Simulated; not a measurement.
# Sn2GeO3: further runs on a relaxed guess, part 2 of 2

Aim: for this structure of Sn2GeO3, get its elastic tensor, locate the band edges and the effective masses and repeat the electronic structure at other levels of theory.

DFT PBE, scalar-relativistic, plane waves, PAW. The steps go on from the part before.

## Step 4: Eigenvalues a small step from each edge

Input file input.yaml:

```yaml
crystal:
  lattice:
    - [4.1403437977, 0.0, 0.0014505825]
    - [0.0, 3.5258840406, 0.0]
    - [-0.0117900663, 0.0, 14.8762406432]
  atoms:
    - { symbol: Sn, position: [0.975291271, 0.5, 0.0776232382] }
    - { symbol: Sn, position: [0.0106712899, 0.5, 0.4030458983] }
    - { symbol: Sn, position: [0.014007997, 0.5, 0.7497162658] }
    - { symbol: Sn, position: [0.513249853, 0.0, 0.5929793007] }
    - { symbol: Ge, position: [0.5504240132, 0.0, 0.2575780087] }
    - { symbol: Ge, position: [0.4360054019, 0.0, 0.9319061233] }
    - { symbol: O, position: [0.0219086102, 0.0, 0.9920328532] }
    - { symbol: O, position: [0.9649507798, 0.0, 0.3174691702] }
    - { symbol: O, position: [0.0132469561, 0.0, 0.6606230647] }
    - { symbol: O, position: [0.4997779866, 0.5, 0.0050532843] }
    - { symbol: O, position: [0.4875740923, 0.5, 0.330849952] }
    - { symbol: O, position: [0.5128917493, 0.5, 0.6811228408] }
basis:
  ecutwfc: 420
kpoints:
  mp_grid: { grid: [8, 8, 2] }
hamiltonian:
  xc: pbe
scf:
  occupations: { method: gaussian, width: 0.02 }
output:
  forces: false
  stress: false
  eigenvalues: true
  eigenstates:
    kpoints:
      - [0.0, 0.205729, 0.0]
      - [0.013179124, 0.205729, -3.7529e-05]
      - [-0.013179124, 0.205729, 3.7529e-05]
      - [0.0, 0.216952237, 0.0]
      - [0.0, 0.194505763, 0.0]
      - [4.617e-06, 0.205729, 0.047352545]
      - [-4.617e-06, 0.205729, -0.047352545]
      - [0.009319048, 0.213665027, -2.6537e-05]
      - [-0.009319048, 0.197792973, 2.6537e-05]
      - [0.009322313, 0.205729, 0.033456768]
      - [-0.009322313, 0.205729, -0.033456768]
      - [3.265e-06, 0.213665027, 0.033483305]
      - [-3.265e-06, 0.197792973, -0.033483305]
      - [0.007611636, 0.212208739, 0.027317337]
      - [-0.007611636, 0.199249261, -0.027317337]
      - [0.5, 0.5, 0.0]
      - [0.513179124, 0.5, -3.7529e-05]
      - [0.486820876, 0.5, 3.7529e-05]
      - [0.5, 0.511223237, 0.0]
      - [0.5, 0.488776763, 0.0]
      - [0.500004617, 0.5, 0.047352545]
      - [0.499995383, 0.5, -0.047352545]
      - [0.509319048, 0.507936027, -2.6537e-05]
      - [0.490680952, 0.492063973, 2.6537e-05]
      - [0.509322313, 0.5, 0.033456768]
      - [0.490677687, 0.5, -0.033456768]
      - [0.500003265, 0.507936027, 0.033483305]
      - [0.499996735, 0.492063973, -0.033483305]
      - [0.507611636, 0.506479739, 0.027317337]
      - [0.492388364, 0.493520261, -0.027317337]
    e_range: [-2.358424, 2.358424]
checkpoint:
  read: start.run
  write: ck
  compress: false
  write_wavefunctions: false
  write_every: 100000
```

On the command line:

```
dft run input.yaml --threads 4 --pin off --max-ram 8192MiB --backend cpu --events-out ev --progress --plain --runs-dir out
```

What it wrote (excerpt; [...] marks lines left out):

```text
[...]
NSCF: frozen V_eff on 30 k-points
SCF converged after 3 iterations
Free energy (F): -36090.799819 eV
[...]
E sigma→0 (E₀):  -36090.799819 eV
Fermi energy:    8.439394 eV
[...]
--- Band table (eV; the first three rows and the last of 50) ---
[...]
```

It took 11 s on 4 threads of AMD EPYC 9R45 (Zen 5), shared host; peak memory 0.95 GiB.

The search puts the valence top at k = (0.000, 0.206, 0.000) and the conduction bottom at (0.500, 0.500, 0.000), 0.86 eV apart.

Curvature masses (electron masses; step 0.02 1/Å; n/a where the band is flat or the point is no extremum):

```csv
carrier,band,x,y,z,[110],[101],[011],[111]
hole,60,1.03,0.65,0.94,0.80,0.99,0.77,0.84
electron,61,0.37,0.26,0.52,0.31,0.43,0.35,0.36
```

Spin-orbit coupling is left out. With atoms this heavy it can split or remix the bands at the edges, so these masses can change.

## Step 5: The same geometry with r2SCAN

Input file input.yaml:

```yaml
crystal:
  lattice:
    - [4.1403437977, 0.0, 0.0014505825]
    - [0.0, 3.5258840406, 0.0]
    - [-0.0117900663, 0.0, 14.8762406432]
  atoms:
    - { symbol: Sn, position: [0.975291271, 0.5, 0.0776232382] }
    - { symbol: Sn, position: [0.0106712899, 0.5, 0.4030458983] }
    - { symbol: Sn, position: [0.014007997, 0.5, 0.7497162658] }
    - { symbol: Sn, position: [0.513249853, 0.0, 0.5929793007] }
    - { symbol: Ge, position: [0.5504240132, 0.0, 0.2575780087] }
    - { symbol: Ge, position: [0.4360054019, 0.0, 0.9319061233] }
    - { symbol: O, position: [0.0219086102, 0.0, 0.9920328532] }
    - { symbol: O, position: [0.9649507798, 0.0, 0.3174691702] }
    - { symbol: O, position: [0.0132469561, 0.0, 0.6606230647] }
    - { symbol: O, position: [0.4997779866, 0.5, 0.0050532843] }
    - { symbol: O, position: [0.4875740923, 0.5, 0.330849952] }
    - { symbol: O, position: [0.5128917493, 0.5, 0.6811228408] }
basis:
  ecutwfc: 500
kpoints:
  mp_grid: { grid: [8, 8, 2] }
  band_path:
    path:
      - [0.0, 0.0, 0.0]
      - [0.0, 0.5, 0.0]
      - [0.0, 0.5, 0.5]
      - [0.0, 0.0, 0.5]
      - [0.0, 0.0, 0.0]
      - [-0.5, 0.0, 0.5]
      - [-0.5, 0.5, 0.5]
      - [0.0, 0.5, 0.0]
      - [-0.5, 0.5, 0.0]
      - [-0.5, 0.0, 0.0]
      - [0.0, 0.0, 0.0]
    npoints: 10
hamiltonian:
  xc: r2scan
scf:
  occupations: { method: gaussian, width: 0.02 }
  n_extra_bands: 30
output:
  forces: true
  stress: true
  eigenvalues: true
  populations: true
  dos: { projected: true, de: 0.02, nscf_kmesh: { grid: [12, 12, 3] } }
  bader: false
```

On the command line:

```
dft run input.yaml --threads 4 --pin off --max-ram 8192MiB --backend cpu --events-out ev --progress --plain --runs-dir out
```

What it wrote:

```text
Warning: RAYON_NUM_THREADS=4 ignored (pool sized by the plan → 4); use --threads N
scf.n_extra_bands = 30 over 60 filled bands (N_el = 120.0): the run solves 90 bands
[... 2 set-up lines as earlier in the session ...]
Pseudopotential: Sn, paw, valence charge 14, recommended cutoff 500 eV (meta_gga), Sn.paw
Pseudopotential: Ge, paw, valence charge 14, recommended cutoff 500 eV (meta_gga), Ge.paw
Pseudopotential: O, paw, valence charge 6, recommended cutoff 500 eV (meta_gga), O.paw
Functional definition: r2SCAN
  parameter k0 = 0.174
  parameter k1 = 0.065
  parameter a1 = 4.9479
  exchange = r2scan_x(k0 = k0, k1 = k1, a1 = a1)
  correlation = r2scan_c
Crystal: 12 atoms, lattice volume = 217.169 Å³
Basis set: ecut = 500 eV, 5515 PW (Γ), exchange–correlation on 128×108×480 points (64 copies of the dense FFT grid, shifted against one another)
Bands: 90, of which v1, the nominal top of the filled ones, is band 60 counted from 1 (59 counted from 0)
[... 2 set-up lines as earlier in the session ...]
k-points: 50 of 128 (time reversal used)
[... 4 set-up lines as earlier in the session ...]
PAW frozen core: Sn, regenerated for the run's functional (the file was generated under x = pbe(κ = 0.804, μ = 0.2195149727645171), c = pbe(β = 0.06672455060314922))
PAW frozen core: Ge, regenerated for the run's functional (the file was generated under x = pbe(κ = 0.804, μ = 0.2195149727645171), c = pbe(β = 0.06672455060314922))
PAW frozen core: O, regenerated for the run's functional (the file was generated under x = pbe(κ = 0.804, μ = 0.2195149727645171), c = pbe(β = 0.06672455060314922))
PAW one-centre angular grid: Sn, 590 points (default); XC on 249 of its mesh's 2787 points in the sphere
PAW one-centre angular grid: Ge, 590 points (default); XC on 160 Gauss nodes
PAW one-centre angular grid: O, 302 points (default); XC on 160 Gauss nodes
[... 2 set-up lines as earlier in the session ...]
Functional: x = r2scan, c = r2scan; τ floored in thin density (d = 2e-4 eV/Å³)
SCF iter   1: F=—  HF=-36171.000548 eV  |F-HF|=—  |Δ(HF+E_count)|=         —  Δρ=7.66e-3  dr2=1.15e-1  dr2_τ=3.05e-1  ethr=1.77e-3  ⟨swp⟩=5.9  Hψ=19630  notcnv=0  defer=452
preconditioner: auto → Resta (q_TF=auto, 2.471 Å⁻¹)  ε∞=2.4  [insulator: Δε(μ)=1.146 eV  Ē_g=22.952 eV  σ=0.020 eV  W_gap=1.00  n_scr=58 (ndim 8)  ℏωp=27.6 eV  f_vac=0.043  D(μ)=0.00/eV (n_scr^D=0)  ε∞_Penn≈2.4]
SCF iter   2: F=—  HF=-36171.201611 eV  |F-HF|=—  |Δ(HF+E_count)|=   2.01e-1  Δρ=4.46e-3  dr2=2.63e-2  dr2_τ=1.96e-3  ethr=9.60e-5  ⟨swp⟩=2.0  Hψ=8529  notcnv=0  defer=1171
SCF iter   3: F=—  HF=-36171.202955 eV  |F-HF|=—  |Δ(HF+E_count)|=   1.34e-3  Δρ=1.65e-3  dr2=4.89e-3  dr2_τ=4.41e-4  ethr=2.19e-5  ⟨swp⟩=2.4  Hψ=5548  notcnv=0  defer=1171
SCF iter   4: F=—  HF=-36171.203025 eV  |F-HF|=—  |Δ(HF+E_count)|=   7.00e-5  Δρ=8.06e-4  dr2=1.37e-3  dr2_τ=2.06e-4  ethr=4.08e-6  ⟨swp⟩=2.0  Hψ=5818  notcnv=0  defer=1171
SCF iter   5: F=—  HF=-36171.202813 eV  |F-HF|=—  |Δ(HF+E_count)|=   2.12e-4  Δρ=1.62e-4  dr2=3.58e-5  dr2_τ=3.83e-6  ethr=1.14e-6  ⟨swp⟩=2.0  Hψ=4876  notcnv=0  defer=1171
SCF iter   6: F=—  HF=-36171.202774 eV  |F-HF|=—  |Δ(HF+E_count)|=   3.96e-5  Δρ=5.45e-5  dr2=5.80e-6  dr2_τ=3.57e-7  ethr=2.99e-8  ⟨swp⟩=2.0  Hψ=6896  notcnv=0  defer=1171
SCF iter   7: F=—  HF=-36171.202777 eV  |F-HF|=—  |Δ(HF+E_count)|=   3.22e-6  Δρ=3.60e-5  dr2=2.79e-6  dr2_τ=3.10e-7  ethr=4.83e-9  ⟨swp⟩=2.0  Hψ=6185  notcnv=0  defer=1171
SCF iter   8: F=-36171.202776 eV  HF=-36171.202776 eV  |F-HF|=5.56e-8  |Δ(HF+E_count)|=   4.53e-7  Δρ=7.36e-6  dr2=9.80e-8  dr2_τ=6.67e-9  ethr=8.33e-11  ⟨swp⟩=13.6  Hψ=29476  notcnv=0
SCF 1 converged in 8 iterations: F = -36171.202776 eV  dr2 = 9.80e-8
NSCF: frozen V_eff on 101 k-points
NSCF: frozen V_eff on 133 k-points
SCF converged after 8 iterations
Free energy (F): -36171.202776 eV
Harris-Foulkes:  -36171.202776 eV  (|F-HF|=5.56e-8)
Internal energy: -36171.202776 eV  (E = F + TS)
E sigma→0 (E₀):  -36171.202776 eV
Fermi energy:    8.374266 eV
--- Per-component energies (eV) ---
  E_band       = -894.068901
  E_kinetic    = 2014.806006
  E_local      = -11838.048471  (includes V_loc(G=0)·N_el)
  E_nonlocal   = 987.799746
  E_hartree    = 5680.055412
  E_xc         = -2074.434555
  E_vxc        = -1182.205006  (∫ρ·V_xc dr)
  E_paw        = -21656.031935  (= ΣΔE_a)
  E_vpaw       = -2310.781869  (= ΣTr[D̂ρ^β])
  E_aug_tail   = 0.006052  (compensation charges beyond the density's cutoff)
  E_vtau       = 74.234680  (kinetic-family band-sum trace: ∫τ·v_τ [+ j·A + Jᵃ·Aᵃ] dr)
  E_ewald      = -9285.933134
  E_core_change = 0.578102  (= ΣΔE_core)
  E_smearing   = -0.000000  (= −TS)
  E_closure    = -0.000000  (closes the sum)
  Σ components = -36171.202776   (vs F -36171.202776, Δ=0.00e0)
--- Forces (eV/Å), atoms counted from 1 ---
  atom   1  Sn    -0.01407538    -0.00000000    -0.52303747
  atom   2  Sn     0.02304966     0.00000000    -0.52879772
  atom   3  Sn    -0.00789220    -0.00000000    -0.49476314
  atom   4  Sn    -0.00232147     0.00000000     0.53231186
  atom   5  Ge     0.26237530    -0.00000000     0.42701979
  atom   6  Ge    -0.25984199     0.00000000     0.43250611
  atom   7  O      0.27686952     0.00000000     0.15643267
  atom   8  O     -0.27972903    -0.00000000     0.15472325
  atom   9  O     -0.00216165     0.00000000     0.15193911
  atom  10  O      0.02342691    -0.00000000    -0.06594720
  atom  11  O     -0.01689038     0.00000000    -0.07283023
  atom  12  O     -0.00280925    -0.00000000    -0.16963391
  max |Σ_I F_I| component: 7.69e-5 eV/Å
--- Stress (GPa, compression-positive) ---
       -4.070157       0.000000       0.003695
        0.000000      -4.635267       0.000000
        0.003694       0.000000      -3.036041
  P = ⅓ Tr σ = -3.9138 GPa (-39.138 kbar)
--- Band table (eV; the first three rows and the last of 50) ---
  k-point 0: bands = ["-17.5033", "-17.4475", "-17.4363", "-17.4322", "-17.3807", "-17.3654", "-17.3444", "-17.3388", "-17.2771", "-17.2719", "-14.5100", "-14.3973", "-14.3383", "-14.0860", "-14.0778", "-14.0475", "-14.0368", "-14.0207", "-14.0144", "-14.0089", "-14.0022", "-14.0010", "-13.9895", "-13.9772", "-13.9682", "-13.9674", "-13.9517", "-13.9311", "-13.9172", "-13.9074", "-13.1134", "-13.0440", "-12.8433", "-10.7754", "-10.7108", "-10.4373", "-1.1649", "-0.8921", "-0.0481", "1.4819", "1.5736", "1.6331", "1.7257", "2.1308", "2.2043", "2.6690", "3.2487", "3.4198", "4.1609", "4.2712", "4.5667", "4.6364", "4.7007", "4.9516", "5.0624", "5.2097", "5.2928", "6.7203", "6.9353", "7.6580", "9.6914", "10.0858", "10.7108", "11.1461", "11.3633", "12.0680", "12.3189", "12.5727", "12.8903", "13.0056", "13.2405", "13.4131", "14.5333", "14.9400", "15.2483", "15.3742", "15.5513", "16.4306", "16.5076", "16.6328", "16.6729", "17.2890", "17.7824", "18.0285", "18.8998", "20.4965", "21.1575", "21.2739", "21.5863", "21.6497"]
  k-point 1: bands = ["-17.5033", "-17.4475", "-17.4363", "-17.4322", "-17.3807", "-17.3654", "-17.3444", "-17.3388", "-17.2771", "-17.2720", "-14.5100", "-14.3973", "-14.3383", "-14.0860", "-14.0778", "-14.0475", "-14.0368", "-14.0207", "-14.0144", "-14.0089", "-14.0022", "-14.0010", "-13.9895", "-13.9772", "-13.9682", "-13.9674", "-13.9517", "-13.9311", "-13.9172", "-13.9074", "-13.1134", "-13.0440", "-12.8433", "-10.7754", "-10.7108", "-10.4373", "-1.2357", "-0.7014", "-0.2353", "1.4819", "1.5575", "1.5863", "2.1310", "2.2040", "2.2703", "2.4771", "2.6690", "3.6717", "4.1294", "4.3227", "4.6364", "4.7007", "4.7323", "4.9516", "5.0618", "5.2068", "5.4653", "6.1151", "7.3533", "7.6027", "9.7764", "10.0237", "10.6664", "11.0116", "11.8022", "11.8200", "12.2363", "12.5292", "12.6755", "12.8775", "13.6535", "13.9140", "14.2834", "14.4262", "15.3991", "15.6450", "15.6695", "15.8633", "16.2817", "16.8814", "16.9988", "17.2350", "17.6437", "18.2324", "19.7596", "19.8395", "19.9362", "21.5948", "21.6931", "21.8199"]
  k-point 2: bands = ["-17.4998", "-17.4506", "-17.4328", "-17.4316", "-17.3838", "-17.3648", "-17.3479", "-17.3374", "-17.2807", "-17.2704", "-14.5059", "-14.3910", "-14.3319", "-14.1166", "-14.0702", "-14.0628", "-14.0581", "-14.0450", "-14.0420", "-14.0162", "-14.0084", "-14.0040", "-14.0016", "-13.9955", "-13.9840", "-13.9657", "-13.9595", "-13.9442", "-13.9085", "-13.9050", "-12.9683", "-12.8992", "-12.6666", "-10.8192", "-10.7545", "-10.4711", "-1.0759", "-0.8053", "0.0027", "1.5902", "1.5982", "1.6978", "1.7500", "1.9143", "2.0962", "2.4614", "2.9775", "3.1678", "3.9772", "4.0395", "4.3442", "4.5571", "4.8224", "4.9138", "4.9782", "5.1567", "5.2163", "6.8483", "7.0258", "7.7871", "10.1615", "10.4886", "11.1150", "11.3155", "11.5835", "11.7566", "11.8168", "12.7730", "12.8161", "13.1210", "13.2719", "13.3494", "13.6478", "14.1446", "15.2314", "15.3300", "15.4990", "15.7519", "15.9212", "16.7267", "17.0771", "18.7726", "18.8281", "18.9608", "19.5822", "20.6938", "20.8477", "20.9944", "21.2252", "21.2543"]
  k-point 49: bands = ["-17.4856", "-17.4469", "-17.4356", "-17.4188", "-17.3800", "-17.3689", "-17.3654", "-17.3323", "-17.2982", "-17.2653", "-14.4522", "-14.4430", "-14.4284", "-14.3815", "-14.1600", "-14.1045", "-14.1033", "-14.0591", "-14.0479", "-14.0463", "-14.0207", "-14.0013", "-13.9975", "-13.9684", "-13.9639", "-13.9235", "-13.9106", "-13.9068", "-13.9052", "-13.8777", "-11.5889", "-11.5606", "-11.5226", "-11.4912", "-11.1820", "-11.1782", "-1.7208", "-1.6401", "-0.7784", "-0.6925", "-0.6410", "-0.5739", "2.5136", "2.7189", "2.7625", "2.9007", "2.9637", "3.0586", "5.2625", "5.2778", "5.2970", "5.3288", "5.4352", "5.4762", "5.4938", "5.7457", "5.8342", "6.1713", "6.2027", "6.3400", "9.2106", "9.2337", "9.3558", "9.6816", "10.8299", "11.2467", "12.2806", "12.2874", "13.3610", "13.4242", "13.4859", "13.7888", "13.9901", "14.4371", "14.5395", "14.6514", "14.8620", "15.0517", "16.4775", "16.8556", "17.1246", "17.6247", "17.7237", "18.5504", "19.2563", "19.5909", "19.6457", "20.0402", "20.9295", "21.5609"]
--- Löwdin populations: 12 sites ---
  site symbol       q [e]
     0     Sn     13.0936
     1     Sn     13.1214
     2     Sn     13.0981
     3     Sn     13.1260
     4     Ge     13.2743
     5     Ge     13.2724
     6      O      6.7595
     7      O      6.7592
     8      O      6.8043
     9      O      6.7401
    10      O      6.7403
    11      O      6.8029
  spilling = 0.003399 (of n_electrons = 120.000000)
```

Wall time 81 s (4 threads of AMD EPYC 9R45 (Zen 5), shared host); peak memory 2.7 GiB.

Per atom:

```csv
atom,Löwdin electrons
Sn1,13.09
Sn2,13.12
Sn3,13.10
Sn4,13.13
Ge5,13.27
Ge6,13.27
O7,6.76
O8,6.76
O9,6.80
O10,6.74
O11,6.74
O12,6.80
```

The Löwdin counts miss 0.41 of the 120 electrons, which the atomic orbitals do not span, so they are no charges.

From bands.tsv, the levels nearest the gap at the path's corners, in eV from the valence-band top:

| point | band 57 | band 58 | band 59 | band 60 | band 61 | band 62 | band 63 | band 64 |
| --- | --- | --- | --- | --- | --- | --- | --- | --- |
| Γ | -2.56 | -1.13 | -0.92 | -0.19 | 1.84 | 2.23 | 2.86 | 3.29 |
| Z | -1.66 | -1.55 | -1.49 | -1.39 | 2.56 | 2.73 | 2.90 | 2.93 |
| D | -1.81 | -1.65 | -1.49 | -1.32 | 2.53 | 2.76 | 2.90 | 2.93 |
| B | -2.39 | -1.74 | -0.50 | -0.25 | 1.92 | 2.17 | 2.81 | 3.16 |
| Γ | -2.56 | -1.13 | -0.92 | -0.19 | 1.84 | 2.23 | 2.86 | 3.29 |
| A | -2.15 | -2.00 | -1.46 | -1.33 | 2.48 | 2.95 | 3.18 | 3.35 |
| E | -2.02 | -1.68 | -1.65 | -1.51 | 1.36 | 1.38 | 1.50 | 1.83 |
| Z | -1.66 | -1.55 | -1.49 | -1.39 | 2.56 | 2.73 | 2.90 | 2.93 |
| C2 | -1.99 | -1.82 | -1.62 | -1.41 | 1.10 | 1.22 | 2.24 | 2.29 |
| Y2 | -1.94 | -1.85 | -1.53 | -1.43 | 2.63 | 2.79 | 3.16 | 3.39 |
| Γ | -2.56 | -1.13 | -0.92 | -0.19 | 1.84 | 2.23 | 2.86 | 3.29 |

Highest filled and lowest empty level along the path:

```
distance (1/Å)  highest filled (eV)  lowest empty (eV)
          0.00                -0.19               1.84
          0.36                 0.00               2.86
          0.71                -0.98               2.44
          0.93                -1.38               2.55
          1.02                -1.33               2.54
          1.10                -1.32               2.53
          1.46                -0.37               2.48
          1.81                -0.19               2.22
          2.04                -0.24               1.91
          2.12                -0.21               1.86
          2.20                -0.19               1.84
          2.52                -0.55               1.89
          2.83                -1.26               2.18
          3.17                -1.36               2.61
          3.53                -1.58               2.33
          3.88                -1.51               1.36
          4.20                -1.62               1.82
          4.51                -1.43               2.46
          4.82                -1.44               2.46
          5.13                -1.64               1.75
          5.43                -1.41               1.10
          5.79                -1.59               2.26
          6.14                -1.45               2.73
          6.47                -1.28               2.42
          6.78                -0.54               1.96
          7.08                -0.19               1.84
```

States per cell in windows of 1 eV, from dos.tsv and pdos.tsv (zero at the valence-band top):

| from | to | total | Sn 5s | Sn 5p | Ge 4p | O 2p |
| --- | --- | --- | --- | --- | --- | --- |
| -8 | -7 | 3.51 | 1.43 | 0.08 | 0.04 | 1.68 |
| -7 | -6 | 3.91 | 0.75 | 0.41 | 0.28 | 2.09 |
| -6 | -5 | 7.39 | 0.37 | 0.96 | 0.60 | 5.12 |
| -5 | -4 | 6.39 | 0.11 | 0.67 | 0.36 | 5.04 |
| -4 | -3 | 6.67 | 0.15 | 0.64 | 0.27 | 5.38 |
| -3 | -2 | 7.38 | 0.50 | 0.78 | 0.53 | 5.06 |
| -2 | -1 | 5.40 | 1.30 | 1.12 | 0.41 | 2.07 |
| -1 | 0 | 1.67 | 0.42 | 0.22 | 0.10 | 0.69 |
| 0 | 1 | 0.00 | 0.00 | 0.00 | 0.00 | 0.00 |
| 1 | 2 | 0.68 | 0.03 | 0.35 | 0.13 | 0.06 |
| 2 | 3 | 5.53 | 0.28 | 2.46 | 1.18 | 0.75 |
| 3 | 4 | 5.18 | 0.48 | 2.10 | 1.15 | 0.79 |
| 4 | 5 | 4.36 | 0.25 | 1.91 | 1.02 | 0.63 |
| 5 | 6 | 6.45 | 0.15 | 3.02 | 1.53 | 0.79 |
| 6 | 7 | 6.95 | 0.13 | 3.55 | 1.45 | 0.92 |

Below -8 eV lie 78 or so more states.

## Step 6: The same system, input altered

input.yaml, as its differences from that of step 5:

```diff
@@ -21,17 +21,3 @@
 kpoints:
-  mp_grid: { grid: [8, 8, 2] }
-  band_path:
-    path:
-      - [0.0, 0.0, 0.0]
-      - [0.0, 0.5, 0.0]
-      - [0.0, 0.5, 0.5]
-      - [0.0, 0.0, 0.5]
-      - [0.0, 0.0, 0.0]
-      - [-0.5, 0.0, 0.5]
-      - [-0.5, 0.5, 0.5]
-      - [0.0, 0.5, 0.0]
-      - [-0.5, 0.5, 0.0]
-      - [-0.5, 0.0, 0.0]
-      - [0.0, 0.0, 0.0]
-    npoints: 10
+  mp_grid: { grid: [8, 8, 2], kspacing: 0.3 }
 hamiltonian:
@@ -40,9 +26,6 @@
   occupations: { method: gaussian, width: 0.02 }
-  n_extra_bands: 30
+  max_iter: 60
 output:
   forces: true
+  eigenvalues: true
   stress: true
-  eigenvalues: true
-  populations: true
-  dos: { projected: true, de: 0.02, nscf_kmesh: { grid: [12, 12, 3] } }
-  bader: false
```

On the command line:

```
dft run input.yaml --threads 4 --pin off --max-ram 8192MiB --backend cpu --events-out ev --progress --plain --runs-dir out
```

What it wrote:

```text
Error: invalid value for `kpoints.mp_grid.kspacing`: mutually exclusive with `grid` — set one or the other
```

Run time: 0.1 s. Hardware: 4 threads of AMD EPYC 9R45 (Zen 5), shared host; peak memory 0.12 GiB.

## Step 7: What went wrong

The run ended at the input check. Its message: «invalid value for `kpoints.mp_grid.kspacing`: mutually exclusive with `grid` — set one or the other»

The suspect setting: kpoints.mp_grid.kspacing is 0.3. The k-point mesh is ill-defined.

The cure: delete kpoints.mp_grid.kspacing.

## Step 8: Comparison of the levels of theory

```csv
level,gap (eV),pressure (GPa),CPU time,against the first
PBE,0.86,0.0,3.9 min,× 1
r2SCAN,1.10,-3.9,5.3 min,× 1.4
```

All at the geometry relaxed with the first.

## Step 9: What came out

This closing draws on all 2 parts.

```
                                     quantity                                         value
                            gap over the zone                             0.86 eV, indirect
valence top, conduction bottom (fractional k)  (0.000, 0.206, 0.000), (0.500, 0.500, 0.000)
                                  hole masses  0.65 to 1.03 m0 along the directions sampled
                              electron masses  0.26 to 0.52 m0 along the directions sampled
                                 gap (r2SCAN)                 1.10 eV, indirect on the path
```

**Reading.** Electron masses come out at 0.26 to 0.52 and hole masses at 0.65 to 1.03 m0. These cover the sampled directions only. The gap runs from 0.86 eV with PBE to 1.10 eV with r2SCAN. At this fixed cell r2SCAN gives -3.9 GPa, so it would relax to a smaller volume.
